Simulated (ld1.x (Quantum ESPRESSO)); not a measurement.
# Ho: generating and testing an ultrasoft potential, part 2 of 2

Aim: build the potential from the settings below, then test how well it stands in for the atom: other configurations, scattering, ghost states and the plane-wave cutoff that it needs.

ld1.x (Quantum ESPRESSO) 7.5; PBE, scalar-relativistic. The steps go on from the part before.

### 3 Testing the new file in other configurations

Input file Ho.test.in:

```
 &input
   title='Ho', zed=67., rel=1, dft='PBE', iswitch=2,
   config='[Xe] 4f11 5d0 6s2 6p0'
 /
 &test
   file_pseudo='Ho.UPF', nconf=8,
   configts(1)='4f11 5s2 5p6 5d0 6s2 6p0',
   configts(2)='4f11 5s2 5p6 5d0 6s1 6p0',
   configts(3)='4f11 5s2 5p6 5d0 6s0 6p0',
   configts(4)='4f10 5s2 5p6 5d0 6s0 6p0',
   configts(5)='4f11 5s2 5p6 5d1 6s1 6p0',
   configts(6)='4f12 5s2 5p6 5d0 6s0 6p0',
   configts(7)='4f10 5s2 5p6 5d1 6s2 6p0',
   configts(8)='4f11 5s2 5p6 5d0.5 6s1.5 6p0'
 /
```

Launch:

```sh
$ ld1.x < Ho.test.in > Ho.test.out
```

Ho.test.out, the pseudopotential blocks, each with the warnings that came before it:

```text
     ---------------------- Testing the pseudopotential ----------------------

     Ho
     scalar relativistic calculation

     atomic number is 67.00   valence charge is 21.00
     dft =PBE   lsd =0 sic =0 latt =0  beta=0.20 tr2=1.0E-14
     mesh =1265 r(mesh) =  99.01857 xmin = -7.00 dx = 0.01250

     n l     nl             e AE (Ry)        e PS (Ry)    De AE-PS (Ry)
     4 3     4F   1(11.00)       -0.23094       -0.23089       -0.00005
     1 0     5S   1( 2.00)       -3.70252       -3.70249       -0.00003
     2 1     5P   1( 6.00)       -1.90109       -1.90107       -0.00002
     3 2     5D   1( 0.00)       -0.07655       -0.07654       -0.00001
     2 0     6S   1( 2.00)       -0.27842       -0.27841       -0.00001
     3 1     6P   1( 0.00)       -0.08425       -0.08425       -0.00000

     eps = 3.9E-16  iter =  9

     Etot =  -25232.704068 Ry,  -12616.352034 Ha, -343308.428208 eV
     Etotps =  -455.331859 Ry,    -227.665930 Ha,   -6195.105547 eV

     Ekin =      75.086619 Ry,      37.543310 Ha,    1021.605501 eV
     Encl =    -679.849705 Ry,    -339.924853 Ha,   -9249.826456 eV
     Ehrt =     328.466653 Ry,     164.233326 Ha,    4469.016480 eV
     Ecxc =    -163.507559 Ry,     -81.753779 Ha,   -2224.633665 eV
     (Ecc =    -110.300746 Ry,     -55.150373 Ha,   -1500.718096 eV)
     Epseu=     -15.527868 Ry,      -7.763934 Ha,    -211.267406 eV

     ---------------------- End of pseudopotential test ----------------------

     ---------------------- Testing the pseudopotential ----------------------

     Ho
     scalar relativistic calculation

     atomic number is 67.00   valence charge is 21.00
     dft =PBE   lsd =0 sic =0 latt =0  beta=0.20 tr2=1.0E-14
     mesh =1265 r(mesh) =  99.01857 xmin = -7.00 dx = 0.01250

     n l     nl             e AE (Ry)        e PS (Ry)    De AE-PS (Ry)
     4 3     4F   1(11.00)       -0.70925       -0.71138        0.00213
     1 0     5S   1( 2.00)       -4.18590       -4.18501       -0.00089
     2 1     5P   1( 6.00)       -2.38334       -2.38230       -0.00104
     3 2     5D   1( 0.00)       -0.49731       -0.49663       -0.00067
     2 0     6S   1( 1.00)       -0.65789       -0.65766       -0.00023
     3 1     6P   1( 0.00)       -0.40079       -0.40072       -0.00007

     eps = 5.1E-15  iter = 11

     Etot =  -25232.240386 Ry,  -12616.120193 Ha, -343302.119494 eV
     Etotps =  -454.868114 Ry,    -227.434057 Ha,   -6188.795967 eV
     dEtot_ae =       0.463682 Ry
     dEtot_ps =       0.463746 Ry,   Delta E=      -0.000064 Ry

     Ekin =      74.566942 Ry,      37.283471 Ha,    1014.534924 eV
     Encl =    -669.722838 Ry,    -334.861419 Ha,   -9112.043411 eV
     Ehrt =     318.674114 Ry,     159.337057 Ha,    4335.782198 eV
     Ecxc =    -163.216446 Ry,     -81.608223 Ha,   -2220.672870 eV
     (Ecc =    -110.300746 Ry,     -55.150373 Ha,   -1500.718096 eV)
     Epseu=     -15.169886 Ry,      -7.584943 Ha,    -206.396808 eV

     ---------------------- End of pseudopotential test ----------------------

     Warning: n=4, l=3 expected 0 nodes, found 1
     ---------------------- Testing the pseudopotential ----------------------

     Ho
     scalar relativistic calculation

     atomic number is 67.00   valence charge is 21.00
     dft =PBE   lsd =0 sic =0 latt =0  beta=0.20 tr2=1.0E-14
     mesh =1265 r(mesh) =  99.01857 xmin = -7.00 dx = 0.01250

     n l     nl             e AE (Ry)        e PS (Ry)    De AE-PS (Ry)
     4 3     4F   1(11.00)       -1.26996       -1.27817        0.00821  !
     1 0     5S   1( 2.00)       -4.75287       -4.75092       -0.00195
     2 1     5P   1( 6.00)       -2.94598       -2.94313       -0.00284
     3 2     5D   1( 0.00)       -0.99377       -0.99227       -0.00150
     2 0     6S   1( 0.00)       -1.08035       -1.07975       -0.00060
     3 1     6P   1( 0.00)       -0.75086       -0.75012       -0.00074

     eps = 3.7E-15  iter =  9

     Etot =  -25231.372311 Ry,  -12615.686156 Ha, -343290.308738 eV
     Etotps =  -454.000058 Ry,    -227.000029 Ha,   -6176.985462 eV
     dEtot_ae =       1.331757 Ry
     dEtot_ps =       1.331802 Ry,   Delta E=      -0.000045 Ry

     Ekin =      73.490147 Ry,      36.745074 Ha,     999.884392 eV
     Encl =    -657.807584 Ry,    -328.903792 Ha,   -8949.928127 eV
     Ehrt =     307.650053 Ry,     153.825027 Ha,    4185.792217 eV
     Ecxc =    -162.895928 Ry,     -81.447964 Ha,   -2216.312002 eV
     (Ecc =    -110.300746 Ry,     -55.150373 Ha,   -1500.718096 eV)
     Epseu=     -14.436746 Ry,      -7.218373 Ha,    -196.421942 eV

     ---------------------- End of pseudopotential test ----------------------

     Warning: n=1, l=0 expected 0 nodes, found 1
     Warning: n=2, l=1 expected 0 nodes, found 1
     ---------------------- Testing the pseudopotential ----------------------

     Ho
     scalar relativistic calculation

     atomic number is 67.00   valence charge is 21.00
     dft =PBE   lsd =0 sic =0 latt =0  beta=0.20 tr2=1.0E-14
     mesh =1265 r(mesh) =  99.01857 xmin = -7.00 dx = 0.01250

     n l     nl             e AE (Ry)        e PS (Ry)    De AE-PS (Ry)
     4 3     4F   1(10.00)       -2.57904       -2.61077        0.03174  !
     1 0     5S   1( 2.00)       -5.88984       -5.91103        0.02119  !
     2 1     5P   1( 6.00)       -4.00596       -4.00957        0.00361
     3 2     5D   1( 0.00)       -1.83203       -1.87052        0.03849  !
     2 0     6S   1( 0.00)       -1.71921       -1.74529        0.02608  !
     3 1     6P   1( 0.00)       -1.29305       -1.27312       -0.01993  !

     eps = 1.1E-15  iter = 12

     Etot =  -25229.464161 Ry,  -12614.732080 Ha, -343264.347028 eV
     Etotps =  -452.077350 Ry,    -226.038675 Ha,   -6150.825690 eV
     dEtot_ae =       3.239907 Ry
     dEtot_ps =       3.254509 Ry,   Delta E=      -0.014602 Ry

     Ekin =      72.632060 Ry,      36.316030 Ha,     988.209521 eV
     Encl =    -632.198702 Ry,    -316.099351 Ha,   -8601.501538 eV
     Ehrt =     284.644021 Ry,     142.322011 Ha,    3872.779204 eV
     Ecxc =    -161.233667 Ry,     -80.616833 Ha,   -2193.695788 eV
     (Ecc =    -110.300746 Ry,     -55.150373 Ha,   -1500.718096 eV)
     Epseu=     -15.921062 Ry,      -7.960531 Ha,    -216.617088 eV

     ---------------------- End of pseudopotential test ----------------------

     ---------------------- Testing the pseudopotential ----------------------

     Ho
     scalar relativistic calculation

     atomic number is 67.00   valence charge is 21.00
     dft =PBE   lsd =0 sic =0 latt =0  beta=0.20 tr2=1.0E-14
     mesh =1265 r(mesh) =  99.01857 xmin = -7.00 dx = 0.01250

     n l     nl             e AE (Ry)        e PS (Ry)    De AE-PS (Ry)
     4 3     4F   1(11.00)       -0.18832       -0.18544       -0.00288
     1 0     5S   1( 2.00)       -3.65410       -3.64993       -0.00417
     2 1     5P   1( 6.00)       -1.85720       -1.85327       -0.00394
     3 2     5D   1( 1.00)       -0.06179       -0.06131       -0.00048
     2 0     6S   1( 1.00)       -0.26906       -0.27039        0.00133
     3 1     6P   1( 0.00)       -0.08611       -0.08642        0.00031

     eps = 4.6E-15  iter = 15

     Etot =  -25232.499111 Ry,  -12616.249556 Ha, -343305.639636 eV
     Etotps =  -455.125686 Ry,    -227.562843 Ha,   -6192.300421 eV
     dEtot_ae =       0.204956 Ry
     dEtot_ps =       0.206173 Ry,   Delta E=      -0.001217 Ry

     Ekin =      74.324317 Ry,      37.162158 Ha,    1011.233845 eV
     Encl =    -680.985051 Ry,    -340.492526 Ha,   -9265.273630 eV
     Ehrt =     329.409571 Ry,     164.704785 Ha,    4481.845529 eV
     Ecxc =    -163.539458 Ry,     -81.769729 Ha,   -2225.067683 eV
     (Ecc =    -110.300746 Ry,     -55.150373 Ha,   -1500.718096 eV)
     Epseu=     -14.335064 Ry,      -7.167532 Ha,    -195.038482 eV

     ---------------------- End of pseudopotential test ----------------------

     BEWARE! Errors in PS-KS equations
     Warning: n=2, l=0 expected 1 nodes, found 5
     Warning: n=3, l=1 expected 1 nodes, found 4
     Warning: n=3, l=2 expected 0 nodes, found 5
     ---------------------- Testing the pseudopotential ----------------------

     Ho
     scalar relativistic calculation

     atomic number is 67.00   valence charge is 21.00
     dft =PBE   lsd =0 sic =0 latt =0  beta=0.20 tr2=1.0E-14
     mesh =1265 r(mesh) =  99.01857 xmin = -7.00 dx = 0.01250

     n l     nl             e AE (Ry)        e PS (Ry)    De AE-PS (Ry)
     4 3     4F   1(12.00)       -0.27078       -0.00000       -0.27078  !
     1 0     5S   1( 2.00)       -3.83117       -0.67728       -3.15388  !
     2 1     5P   1( 6.00)       -2.07589       -0.03354       -2.04235  !
     3 2     5D   1( 0.00)       -0.34429       -0.34429        0.00000
     2 0     6S   1( 0.00)       -0.55637       -0.55637        0.00000
     3 1     6P   1( 0.00)       -0.33202       -0.33202        0.00000

     eps = 9.8E-15  iter = 39

     Etot =  -25232.108273 Ry,  -12616.054136 Ha, -343300.322005 eV
     Etotps =  -111.856584 Ry,     -55.928292 Ha,   -1521.886351 eV
     dEtot_ae =       0.595795 Ry
     dEtot_ps =     343.475276 Ry,   Delta E=    -342.879481 Ry

     Ekin =      -1.555838 Ry,      -0.777919 Ha,     -21.168255 eV
     Encl =       0.000000 Ry,       0.000000 Ha,       0.000000 eV
     Ehrt =       0.000000 Ry,       0.000000 Ha,       0.000000 eV
     Ecxc =    -110.300746 Ry,     -55.150373 Ha,   -1500.718096 eV
     (Ecc =    -110.300746 Ry,     -55.150373 Ha,   -1500.718096 eV)

     ---------------------- End of pseudopotential test ----------------------

     ---------------------- Testing the pseudopotential ----------------------

     Ho
     scalar relativistic calculation

     atomic number is 67.00   valence charge is 21.00
     dft =PBE   lsd =0 sic =0 latt =0  beta=0.20 tr2=1.0E-14
     mesh =1265 r(mesh) =  99.01857 xmin = -7.00 dx = 0.01250

     n l     nl             e AE (Ry)        e PS (Ry)    De AE-PS (Ry)
     4 3     4F   1(10.00)       -0.68777       -0.64603       -0.04174  !
     1 0     5S   1( 2.00)       -3.99898       -3.98032       -0.01866  !
     2 1     5P   1( 6.00)       -2.14129       -2.11577       -0.02552  !
     3 2     5D   1( 1.00)       -0.16162       -0.16506        0.00345
     2 0     6S   1( 2.00)       -0.31880       -0.31978        0.00098
     3 1     6P   1( 0.00)       -0.09792       -0.09047       -0.00746  !

     eps = 1.1E-15  iter = 15

     Etot =  -25232.365667 Ry,  -12616.182834 Ha, -343303.824039 eV
     Etotps =  -455.015806 Ry,    -227.507903 Ha,   -6190.805421 eV
     dEtot_ae =       0.338400 Ry
     dEtot_ps =       0.316053 Ry,   Delta E=       0.022347 Ry

     Ekin =      74.786826 Ry,      37.393413 Ha,    1017.526606 eV
     Encl =    -673.102177 Ry,    -336.551088 Ha,   -9158.021654 eV
     Ehrt =     322.050078 Ry,     161.025039 Ha,    4381.714534 eV
     Ecxc =    -162.660458 Ry,     -81.330229 Ha,   -2213.108269 eV
     (Ecc =    -110.300746 Ry,     -55.150373 Ha,   -1500.718096 eV)
     Epseu=     -16.090076 Ry,      -8.045038 Ha,    -218.916637 eV

     ---------------------- End of pseudopotential test ----------------------

     ---------------------- Testing the pseudopotential ----------------------

     Ho
     scalar relativistic calculation

     atomic number is 67.00   valence charge is 21.00
     dft =PBE   lsd =0 sic =0 latt =0  beta=0.20 tr2=1.0E-14
     mesh =1265 r(mesh) =  99.01857 xmin = -7.00 dx = 0.01250

     n l     nl             e AE (Ry)        e PS (Ry)    De AE-PS (Ry)
     4 3     4F   1(11.00)       -0.20441       -0.20216       -0.00225
     1 0     5S   1( 2.00)       -3.67285       -3.67000       -0.00286
     2 1     5P   1( 6.00)       -1.87391       -1.87121       -0.00270
     3 2     5D   1( 0.50)       -0.06590       -0.06527       -0.00063
     2 0     6S   1( 1.50)       -0.27133       -0.27179        0.00046
     3 1     6P   1( 0.00)       -0.08371       -0.08371        0.00000

     eps = 3.3E-15  iter = 12

     Etot =  -25232.602245 Ry,  -12616.301122 Ha, -343307.042838 eV
     Etotps =  -455.229649 Ry,    -227.614825 Ha,   -6193.714905 eV
     dEtot_ae =       0.101823 Ry
     dEtot_ps =       0.102210 Ry,   Delta E=      -0.000387 Ry

     Ekin =      74.681527 Ry,      37.340763 Ha,    1016.093932 eV
     Encl =    -680.549841 Ry,    -340.274920 Ha,   -9259.352287 eV
     Ehrt =     329.059240 Ry,     164.529620 Ha,    4477.079032 eV
     Ecxc =    -163.527806 Ry,     -81.763903 Ha,   -2224.909143 eV
     (Ecc =    -110.300746 Ry,     -55.150373 Ha,   -1500.718096 eV)
     Epseu=     -14.892769 Ry,      -7.446384 Ha,    -202.626439 eV

     ---------------------- End of pseudopotential test ----------------------
```

1 test gave no usable energy difference (4f12 5s2 5p6 5d0 6s0 6p0).

Excitation and ionisation energies from 4f11 5s2 5p6 5d0 6s2 6p0, with the error of the potential. A star marks tests that logged a warning.

```tsv
valence configuration	charge	ΔE all-electron (eV)	error AE − PS (meV)
4f11 5s2 5p6 5d0 6s1 6p0	+1	6.309	-0.9
4f11 5s2 5p6 5d0 6s0 6p0 *	+2	18.119	-0.6
4f10 5s2 5p6 5d0 6s0 6p0 *	+3	44.081	-199
4f11 5s2 5p6 5d1 6s1 6p0	0	2.789	-17
4f10 5s2 5p6 5d1 6s2 6p0	0	4.604	+304
4f11 5s2 5p6 5d0.5 6s1.5 6p0	0	1.385	-5.3
```

### 4 Scattering by logarithmic derivatives

Taken from the files of the generation run. The phase is arctan(r·u′/u) with u = r·R, unwrapped, with energies in Ry. A pole is an energy at which the radial function vanishes at the test radius. The pseudo phase is shifted by a multiple of π to meet the all-electron one at the reference energy. Levels narrower than the energy grid can be missing from the poles. The last column is the largest difference on the grid between −1 and +1 Ry.

| channel | radius (bohr) | reference (Ry) | poles AE | poles PS | window around the reference with phases within 0.05 rad (Ry) | largest difference near zero (rad) |
| --- | --- | --- | --- | --- | --- | --- |
| s | 3.63 | -0.28 | -3.70, 0.83 | -3.70, 0.83 | below 2.4 | 0.001 |
| p | 3.63 | -0.08 | -1.88, 1.73 | -1.88, 1.72 | below 3.1 | 0.001 |
| d | 3.63 | -0.08 | 0.30, 3.44 | 0.29, 3.42 | the whole range | 0.004 |
| f | 3.63 | -0.23 | -0.23, 2.34 | -0.23, 2.35 | below 3.6 | 0.000 |

Phases (rad) along the scan:

| E (Ry) | d AE | d PS | s AE | s PS |
| --- | --- | --- | --- | --- |
| -6.00 | 1.458 | 1.458 | 1.452 | 1.452 |
| -5.48 | 1.453 | 1.452 | 1.446 | 1.446 |
| -4.96 | 1.446 | 1.446 | 1.439 | 1.439 |
| -4.44 | 1.439 | 1.439 | 1.430 | 1.430 |
| -3.92 | 1.431 | 1.430 | 1.416 | 1.416 |
| -3.40 | 1.420 | 1.420 | -1.732 | -1.732 |
| -2.88 | 1.407 | 1.406 | -1.751 | -1.751 |
| -2.36 | 1.389 | 1.388 | -1.777 | -1.777 |
| -1.84 | 1.363 | 1.363 | -1.816 | -1.816 |
| -1.32 | 1.322 | 1.321 | -1.889 | -1.889 |
| -0.80 | 1.234 | 1.233 | -2.086 | -2.086 |
| -0.28 | 0.773 | 0.771 | -3.336 | -3.336 |
| 0.24 | -1.525 | -1.526 | -4.497 | -4.497 |
| 0.76 | -1.801 | -1.805 | -4.697 | -4.698 |
| 1.28 | -2.210 | -2.224 | -4.796 | -4.798 |
| 1.80 | -3.961 | -3.969 | -4.895 | -4.900 |
| 2.32 | -4.495 | -4.495 | -5.085 | -5.113 |
| 2.84 | -4.632 | -4.633 | -6.042 | -6.357 |
| 3.36 | -4.703 | -4.705 | -7.435 | -7.520 |
| 3.88 | -4.757 | -4.762 | -7.676 | -7.715 |
| 4.40 | -4.815 | -4.827 | -7.764 | -7.795 |
| 4.92 | -4.906 | -4.943 | -7.813 | -7.847 |

### 5 Plane-wave convergence, by spherical Bessel functions

A separate test, outside the generator: the pseudo-atom's Hamiltonian at the reference potential is diagonalised in spherical Bessel functions j_l(qr) that vanish at 20 bohr, with q² up to the cutoff.

All-electron valence levels (Ry): 5s -3.7025, 6s -0.2784, 5p -1.9011, 6p -0.0843, 5d -0.0766, 4f -0.2309. The lowest levels of each channel (Ry) by cutoff; the last column sums, over occupied levels, occupation times the distance from the level at 400 Ry. A positive value at high cutoff is not a bound level.

| cutoff (Ry) | s #1 | s #2 | p #1 | p #2 | d #1 | f #1 | Σ f·Δε (mRy) |
| --- | --- | --- | --- | --- | --- | --- | --- |
| 8 | -3.6746 | -0.2573 | -1.8452 | -0.0714 | -0.0762 | 0.0955 | 4024.8 |
| 15 | -3.7020 | -0.2735 | -1.9003 | -0.0802 | -0.0765 | 0.0955 | 3606.7 |
| 30 | -3.7025 | -0.2784 | -1.9011 | -0.0841 | -0.0765 | 0.0954 | 3590.2 |
| 45 | -3.7025 | -0.2784 | -1.9011 | -0.0842 | -0.0766 | -0.1454 | 941.6 |
| 60 | -3.7025 | -0.2784 | -1.9011 | -0.0842 | -0.0766 | -0.2231 | 86.4 |
| 90 | -3.7025 | -0.2784 | -1.9011 | -0.0842 | -0.0766 | -0.2301 | 10.1 |
| 100 | -3.7025 | -0.2784 | -1.9011 | -0.0842 | -0.0766 | -0.2306 | 3.9 |
| 140 | -3.7025 | -0.2784 | -1.9011 | -0.0842 | -0.0766 | -0.2309 | 1.2 |
| 160 | -3.7025 | -0.2784 | -1.9011 | -0.0842 | -0.0766 | -0.2309 | 0.4 |
| 200 | -3.7025 | -0.2784 | -1.9011 | -0.0842 | -0.0766 | -0.2309 | 0.2 |
| 400 | -3.7025 | -0.2784 | -1.9011 | -0.0842 | -0.0766 | -0.2310 | 0.0 |

The sum stays within 10 mRy from 100 Ry and within 1 mRy from 160 Ry. The sum leaves out empty levels, which can need more. Ghost test: no level below the all-electron spectrum of its channel (s, p, d, f tested).

### 6 Outcome

This closing draws on all 2 parts.

```
                                                quantity                                                     value
               cutoffs for 10 and 1 mRy, occupied levels                                         100 Ry and 160 Ry
                                            bound ghosts                                                none found
                            largest test error (AE − PS)  +304 meV, for 4f10 5s2 5p6 5d1 6s2 6p0 (1 test unsolved)
largest phase difference near zero energy, channels read                                                 0.004 rad
         lowest eigenvalue of the overlap (Bessel basis)                                                 0.140 (s)
               density cutoff estimated by the generator                                                    414 Ry
```

In words: The worst unpolarised test, 4f10 5s2 5p6 5d1 6s2 6p0, is off by 304 meV on 4.6 eV; by total energies transferability rates as poor. Of the tests 1 gave no usable energy difference, which is a warning in itself. It counts as hard, with 100 Ry needed at the looser tolerance. The slowest occupied level is 4f: taken alone it needs 90 Ry to come within 1 mRy, against 21 Ry for 6s. No bound ghost shows below the valence levels. Near zero energy the phases of the channels with partial waves agree within 0.004 rad.

The run behind this took 3.4 s of wall time on one thread of Intel Xeon 6975P-C. The machine was shared with other jobs.
